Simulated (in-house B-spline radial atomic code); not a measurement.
# Excited states and polarisability of Og¹⁸⁺ by several methods

Aim: excitation energies, oscillator strengths, polarisability and C6 of Og¹⁸⁺ by linear response on several mean fields, with the cost of each.

The numbers are computed with in-house B-spline radial atomic code version 1 (linear response of a closed shell, each method with its own adiabatic kernel; spin-free one-electron X2C, finite nucleus; B-spline basis; no spin-orbit coupling, no double excitations; only terms of natural parity, (−1)^L, with L up to 3 are computed), except any that are marked as measured or tabulated.

### 1 Starting point

| Property | Result |
| --- | --- |
| element | oganesson (Z = 118) |
| charge | +18 |
| configuration | [Rn] 5f14 (from the isoelectronic series) |
| runs | TDHF; PBE; PBEsol; LDA (VWN5); BLYP; BHandHLYP |

Outer shells as boxes (Hund's rule):

Og¹⁸⁺
```
[Rn] core
5f [↑↓][↑↓][↑↓][↑↓][↑↓][↑↓][↑↓]
```

Rows of excitations, here in order of energy, give L, multiplicity, 0 for full response or 1 for Tamm-Dancoff, hole, particle, weight of that channel, energy (hartree) and multipole strength; threshold is minus the highest occupied level of the method. polarisability lists the dipole (1), quadrupole (2) and octupole (3) values; f_sum adds the dipole strengths of the shells that respond, at most the outer three principal shells; real and imaginary give α at real and imaginary frequencies.

### 2 TDHF

Settings of the run:

```ini
Z = 118
electrons = 100.0
configuration = [Rn] 5f14
hamiltonian = x2c
method = hf
box_radius = 6.14
rms_radius = 6.1351936736526005
intervals = 65
```

Run with:

```sh
> python run_td.py task.json out
```

The settings of every run stand in task.json; they run in order.

Main fields of the result record, rounded:

```text
{
  "status": "converged",
  "c6 [hartree bohr^6]": 1.89703,
  "f_sum": 81.9724,
  "imaginary [hartree, bohr^3]": {
    "u": [0.0, 2.48, 5.8, 9.94, 16.6, 24.8, 37.3, 58.0, 82.8, 124.0, 207.0, 414.0],
    "alpha": [0.66066, 0.535724, 0.322249, 0.18513, 0.0940826, 0.0518996, 0.0277016, 0.0138987, 0.00785989, 0.00400934, 0.00162659, 0.000446543]
  },
  "real [hartree, bohr^3]": {"omega": [0.392, 0.98, 1.57, 2.16, 2.74, 3.14, 3.53], "alpha": [0.664858, 0.688153, 0.738243, 0.833259, 1.02418, 1.31473, 2.13793]},
  "excitations": [
    [1, 3, 0, "6p", "6d", 0.996, 3.41128, 0.0],
    [1, 3, 1, "6p", "6d", 0.998, 3.41679, 0.0],
    [3, 3, 0, "6p", "6d", 0.996, 3.46781, 0.0],
    [3, 3, 1, "6p", "6d", 0.997, 3.47841, 0.0],
    [3, 1, 0, "6p", "6d", 0.999, 3.61063, 4.0937],
    [3, 1, 1, "6p", "6d", 0.999, 3.61484, 4.0878],
    [1, 1, 0, "6p", "6d", 0.961, 3.92133, 4.8533],
    [1, 1, 1, "6p", "6d", 0.97, 3.97746, 5.856],
    [1, 3, 0, "6p", "7s", 0.995, 5.041, 0.0],
    [1, 3, 1, "6p", "7s", 0.995, 5.04215, 0.0],
    [1, 1, 0, "6p", "7s", 0.994, 5.10758, 1.7455],
    [1, 1, 1, "6p", "7s", 0.993, 5.10979, 1.8709],
    [1, 3, 0, "5f", "6d", 0.996, 5.65543, 0.0],
    [1, 3, 1, "5f", "6d", 0.996, 5.65832, 0.0],
    [3, 3, 0, "5f", "6d", 0.984, 5.77171, 0.0],
    [3, 3, 1, "5f", "6d", 0.988, 5.77442, 0.0],
    [3, 1, 0, "5f", "6d", 0.99, 5.8159, 0.41234],
    [3, 1, 1, "5f", "6d", 0.99, 5.81679, 0.41371],
    [1, 1, 0, "5f", "6d", 0.99, 5.86628, 2.2562],
    [1, 1, 1, "5f", "6d", 0.986, 5.87914, 2.6402],
    [3, 3, 0, "6p", "5g", 0.988, 6.04824, 0.0],
    [3, 3, 1, "6p", "5g", 0.987, 6.05058, 0.0],
    [3, 1, 0, "6p", "5g", 0.988, 6.1848, 4.5922],
    [3, 1, 1, "6p", "5g", 0.989, 6.18787, 4.7817],
    [2, 3, 0, "6p", "6f", 0.91, 6.6084, 0.0],
    [2, 3, 1, "6p", "6f", 0.909, 6.60917, 0.0],
    [0, 3, 0, "6p", "7p", 0.995, 6.65094, 0.0],
    [0, 3, 1, "6p", "7p", 0.996, 6.65203, 0.0],
    [2, 1, 0, "6p", "7p", 0.641, 6.75497, 8.3884],
    [2, 1, 1, "6p", "7p", 0.661, 6.75683, 8.3388],
    "... 66 more rows left out ..."
  ],
  "polarisability [au]": {"1": 0.6606597, "2": 0.3589873, "3": 0.6699059},
  "threshold [hartree]": 15.72964,
  "highest [hartree]": ["6p", -15.72964],
  "lowest_empty [hartree]": -11.32949,
  "responding_from_n": 4,
  "orbital_gaps [hartree]": {"6p-7s": 5.78779, "6p-7p": 7.429049, "6p-6d": 4.400146, "6p-6f": 7.47951}
}
```

Wall time 5.1 s (1 thread of Intel Xeon Platinum 8559C (Emerald Rapids), shared host); peak memory 0.21 GiB.

Lowest ¹P state: 6p→6d ¹P at 106.70 eV, oscillator strength 4.85. Without spin-orbit coupling the levels of so heavy an atom are a model. α = 0.6607 bohr³.

The states in eV; those that feel the box are left out:

| state | weight | full (eV) | Tamm-Dancoff (eV) | f |
| --- | --- | --- | --- | --- |
| 6p→6d ³P | 1.00 | 92.826 | 92.976 | - |
| 6p→6d ³F | 1.00 | 94.364 | 94.652 | - |
| 6p→6d ¹F | 1.00 | 98.250 | 98.365 | - |
| 6p→6d ¹P | 0.96 | 106.70 | 108.23 | 4.85 |
| 6p→7s ³P | 0.99 | 137.17 | 137.20 | - |
| 6p→7s ¹P | 0.99 | 138.98 | 139.04 | 1.75 |
| 5f→6d ³P | 1.00 | 153.89 | 153.97 | - |
| 5f→6d ³F | 0.98 | 157.06 | 157.13 | - |
| 5f→6d ¹F | 0.99 | 158.26 | 158.28 | - |
| 5f→6d ¹P | 0.99 | 159.63 | 159.98 | 2.26 |
| 6p→5g ³F | 0.99 | 164.58 | 164.64 | - |
| 6p→5g ¹F | 0.99 | 168.30 | 168.38 | - |
| 6p→6f ³D | 0.91 | 179.82 | 179.84 | - |
| 6p→7p ³S | 0.99 | 180.98 | 181.01 | - |

### 3 PBE

Changes to the settings of step 2:

```diff
@@ -4,3 +4,3 @@
 hamiltonian = x2c
-method = hf
+method = pbe,pbe
 box_radius = 6.14
```

From the record:

```text
{
  "status": "converged",
  "c6 [hartree bohr^6]": 1.898796,
  "f_sum": 81.9205,
  "excitations": [
    [1, 3, 0, "6p", "6d", 0.998, 3.41331, 0.0],
    [1, 3, 1, "6p", "6d", 0.999, 3.4157, 0.0],
    [3, 3, 0, "6p", "6d", 0.999, 3.43885, 0.0],
    [3, 3, 1, "6p", "6d", 0.999, 3.44087, 0.0],
    [3, 1, 0, "6p", "6d", 0.998, 3.55834, 3.6757],
    [3, 1, 1, "6p", "6d", 0.999, 3.56081, 3.7963],
    [1, 1, 0, "6p", "6d", 0.955, 3.8883, 4.5236],
    [1, 1, 1, "6p", "6d", 0.964, 3.94469, 5.4762],
    [1, 3, 0, "6p", "7s", 0.999, 4.89494, 0.0],
    [1, 3, 1, "6p", "7s", 0.999, 4.89529, 0.0],
    [1, 1, 0, "6p", "7s", 0.987, 4.9552, 1.7698],
    [1, 1, 1, "6p", "7s", 0.985, 4.9576, 1.9461],
    [1, 3, 0, "5f", "6d", 0.999, 5.55027, 0.0],
    [1, 3, 1, "5f", "6d", 0.999, 5.55111, 0.0],
    [3, 3, 0, "5f", "6d", 0.988, 5.56767, 0.0],
    [3, 3, 1, "5f", "6d", 0.989, 5.56831, 0.0],
    "... 80 more rows left out ..."
  ],
  "polarisability [au]": {"1": 0.6604127, "2": 0.3645309, "3": 0.6629098},
  "threshold [hartree]": 15.27902,
  "highest [hartree]": ["6p", -15.27902],
  "lowest_empty [hartree]": -11.76913,
  "orbital_gaps [hartree]": {"6p-7s": 4.919298, "6p-7p": 6.628951, "6p-6d": 3.509894, "6p-6f": 6.535903}
}
```

Wall time 4.2 s (1 thread of Intel Xeon Platinum 8559C (Emerald Rapids), shared host); peak memory 0.23 GiB.

Lowest ¹P state: 6p→6d ¹P at 105.81 eV, oscillator strength 4.52. Without spin-orbit coupling the levels of so heavy an atom are a model. α = 0.6604 bohr³.

### 4 PBEsol

Changes to the settings of step 3:

```diff
@@ -4,3 +4,3 @@
 hamiltonian = x2c
-method = pbe,pbe
+method = pbesol
 box_radius = 6.14
```

From the record:

```text
{
  "status": "converged",
  "c6 [hartree bohr^6]": 1.896554,
  "f_sum": 81.9217,
  "excitations": [
    [1, 3, 0, "6p", "6d", 0.998, 3.41752, 0.0],
    [1, 3, 1, "6p", "6d", 0.999, 3.41989, 0.0],
    [3, 3, 0, "6p", "6d", 0.999, 3.44574, 0.0],
    [3, 3, 1, "6p", "6d", 0.999, 3.44757, 0.0],
    [3, 1, 0, "6p", "6d", 0.998, 3.56475, 3.6601],
    [3, 1, 1, "6p", "6d", 0.999, 3.56735, 3.7806],
    [1, 1, 0, "6p", "6d", 0.955, 3.89299, 4.5413],
    [1, 1, 1, "6p", "6d", 0.965, 3.94949, 5.4945],
    "... 88 more rows left out ..."
  ],
  "polarisability [au]": {"1": 0.6597241, "2": 0.3636806, "3": 0.6592568},
  "threshold [hartree]": 15.28563,
  "highest [hartree]": ["6p", -15.28563],
  "lowest_empty [hartree]": -11.77061,
  "orbital_gaps [hartree]": {"6p-7s": 4.940342, "6p-7p": 6.652743, "6p-6d": 3.515015, "6p-6f": 6.550477}
}
```

Wall time 4 s (1 thread of Intel Xeon Platinum 8559C (Emerald Rapids), shared host); peak memory 0.24 GiB.

Lowest ¹P state: 6p→6d ¹P at 105.93 eV, oscillator strength 4.54. Without spin-orbit coupling the levels of so heavy an atom are a model. α = 0.6597 bohr³.

### 5 LDA (VWN5)

Changes to the settings of step 4:

```diff
@@ -4,3 +4,3 @@
 hamiltonian = x2c
-method = pbesol
+method = lda,vwn
 box_radius = 6.14
```

From the record:

```text
{
  "status": "converged",
  "c6 [hartree bohr^6]": 1.890768,
  "f_sum": 81.9237,
  "excitations": [
    [1, 3, 0, "6p", "6d", 0.999, 3.42978, 0.0],
    [1, 3, 1, "6p", "6d", 0.999, 3.43139, 0.0],
    [3, 3, 0, "6p", "6d", 0.999, 3.45857, 0.0],
    [3, 3, 1, "6p", "6d", 1.0, 3.45962, 0.0],
    [3, 1, 0, "6p", "6d", 0.998, 3.57056, 3.619],
    [3, 1, 1, "6p", "6d", 0.999, 3.57347, 3.7587],
    [1, 1, 0, "6p", "6d", 0.954, 3.89641, 4.5073],
    [1, 1, 1, "6p", "6d", 0.964, 3.95375, 5.465],
    [1, 3, 0, "6p", "7s", 0.999, 4.91795, 0.0],
    [1, 3, 1, "6p", "7s", 0.999, 4.91823, 0.0],
    [1, 1, 0, "6p", "7s", 0.987, 4.97511, 1.7542],
    [1, 1, 1, "6p", "7s", 0.985, 4.97741, 1.9205],
    "... 84 more rows left out ..."
  ],
  "polarisability [au]": {"1": 0.6581071, "2": 0.3634434, "3": 0.6557087},
  "threshold [hartree]": 15.30405,
  "highest [hartree]": ["6p", -15.30405],
  "lowest_empty [hartree]": -11.79286,
  "orbital_gaps [hartree]": {"6p-7s": 4.942817, "6p-7p": 6.673046, "6p-6d": 3.511194, "6p-6f": 6.550069}
}
```

Run time: 3.6 s. Hardware: 1 thread of Intel Xeon Platinum 8559C (Emerald Rapids), shared host; peak memory 0.24 GiB.

Lowest ¹P state: 6p→6d ¹P at 106.03 eV, oscillator strength 4.51. Without spin-orbit coupling the levels of so heavy an atom are a model. α = 0.6581 bohr³.

### 6 BLYP

Changes to the settings of step 5:

```diff
@@ -4,3 +4,3 @@
 hamiltonian = x2c
-method = lda,vwn
+method = b88,lyp
 box_radius = 6.14
```

From the record:

```text
{
  "status": "converged",
  "c6 [hartree bohr^6]": 1.898422,
  "f_sum": 81.9202,
  "excitations": [
    [1, 3, 0, "6p", "6d", 0.998, 3.40075, 0.0],
    [1, 3, 1, "6p", "6d", 0.999, 3.40319, 0.0],
    [3, 3, 0, "6p", "6d", 0.998, 3.42655, 0.0],
    [3, 3, 1, "6p", "6d", 0.999, 3.4286, 0.0],
    [3, 1, 0, "6p", "6d", 0.998, 3.55454, 3.6663],
    [3, 1, 1, "6p", "6d", 0.999, 3.5571, 3.8034],
    [1, 1, 0, "6p", "6d", 0.953, 3.88474, 4.4648],
    [1, 1, 1, "6p", "6d", 0.963, 3.9416, 5.4153],
    [1, 3, 0, "6p", "7s", 0.999, 4.85137, 0.0],
    [1, 3, 1, "6p", "7s", 0.999, 4.85182, 0.0],
    [1, 1, 0, "6p", "7s", 0.986, 4.92563, 1.797],
    [1, 1, 1, "6p", "7s", 0.983, 4.92837, 1.9931],
    [1, 3, 0, "5f", "6d", 0.999, 5.5299, 0.0],
    [1, 3, 1, "5f", "6d", 0.999, 5.5307, 0.0],
    [3, 3, 0, "5f", "6d", 0.99, 5.54702, 0.0],
    [3, 3, 1, "5f", "6d", 0.991, 5.54762, 0.0],
    "... 80 more rows left out ..."
  ],
  "polarisability [au]": {"1": 0.6602652, "2": 0.3657835, "3": 0.6658598},
  "threshold [hartree]": 15.27214,
  "highest [hartree]": ["6p", -15.27214],
  "lowest_empty [hartree]": -11.7717,
  "orbital_gaps [hartree]": {"6p-7s": 4.880492, "6p-7p": 6.55499, "6p-6d": 3.500441, "6p-6f": 6.504087}
}
```

Run time: 4 s. Hardware: 1 thread of Intel Xeon Platinum 8559C (Emerald Rapids), shared host; peak memory 0.24 GiB.

The first dipole-allowed state is 6p→6d ¹P, 105.71 eV (f = 4.46). Without spin-orbit coupling the levels of so heavy an atom are a model. α = 0.6603 bohr³.

### 7 BHandHLYP

Changes to the settings of step 6:

```diff
@@ -4,3 +4,3 @@
 hamiltonian = x2c
-method = b88,lyp
+method = bhandhlyp
 box_radius = 6.14
```

From the record:

```text
{
  "status": "converged",
  "c6 [hartree bohr^6]": 1.896088,
  "f_sum": 81.9466,
  "excitations": [
    [1, 3, 0, "6p", "6d", 0.997, 3.408, 0.0],
    [1, 3, 1, "6p", "6d", 0.998, 3.41153, 0.0],
    [3, 3, 0, "6p", "6d", 0.997, 3.4503, 0.0],
    [3, 3, 1, "6p", "6d", 0.998, 3.45524, 0.0],
    [3, 1, 0, "6p", "6d", 0.999, 3.5857, 3.8671],
    [3, 1, 1, "6p", "6d", 0.999, 3.58803, 3.9432],
    [1, 1, 0, "6p", "6d", 0.957, 3.90378, 4.6472],
    [1, 1, 1, "6p", "6d", 0.967, 3.96011, 5.6266],
    [1, 3, 0, "6p", "7s", 0.998, 4.93285, 0.0],
    [1, 3, 1, "6p", "7s", 0.998, 4.93352, 0.0],
    [1, 1, 0, "6p", "7s", 0.991, 5.00716, 1.7807],
    [1, 1, 1, "6p", "7s", 0.989, 5.00957, 1.9483],
    "... 84 more rows left out ..."
  ],
  "polarisability [au]": {"1": 0.6600389, "2": 0.3620803, "3": 0.666579},
  "threshold [hartree]": 15.52617,
  "highest [hartree]": ["6p", -15.52617],
  "lowest_empty [hartree]": -11.57721,
  "orbital_gaps [hartree]": {"6p-7s": 5.318002, "6p-7p": 6.960001, "6p-6d": 3.948957, "6p-6f": 6.981487}
}
```

Wall time 5.7 s (1 thread of Intel Xeon Platinum 8559C (Emerald Rapids), shared host); peak memory 0.24 GiB.

Lowest ¹P state: 6p→6d ¹P at 106.23 eV, oscillator strength 4.65. Without spin-orbit coupling the levels of so heavy an atom are a model. α = 0.6600 bohr³.

### 8 Results

```csv
run,threshold (eV),6p→6d ¹P (eV),"6p→6d ³P, Tamm-Dancoff (eV)",α (bohr³),C6 (hartree bohr⁶),time
TDHF,428.03,106.70,92.976,0.6607,1.897,5.1 s
PBE,415.76,105.81,92.946,0.6604,1.899,4.2 s
PBEsol,415.94,105.93,93.060,0.6597,1.897,4 s
LDA (VWN5),416.44,106.03,93.373,0.6581,1.891,3.6 s
BLYP,415.58,105.71,92.605,0.6603,1.898,4 s
BHandHLYP,422.49,106.23,92.833,0.6600,1.896,5.7 s
```

α runs from 0.658 (LDA (VWN5)) to 0.661 bohr³ (TDHF). The semilocal functionals put the threshold at 415.58 to 416.44 eV, under Hartree-Fock's 428.03 eV, through self-interaction. The dearest run, BHandHLYP, took 1.6 times as long as LDA (VWN5). Spin-orbit coupling, absent here, splits and mixes these terms strongly in an ion this highly charged, so they need not match single real levels.
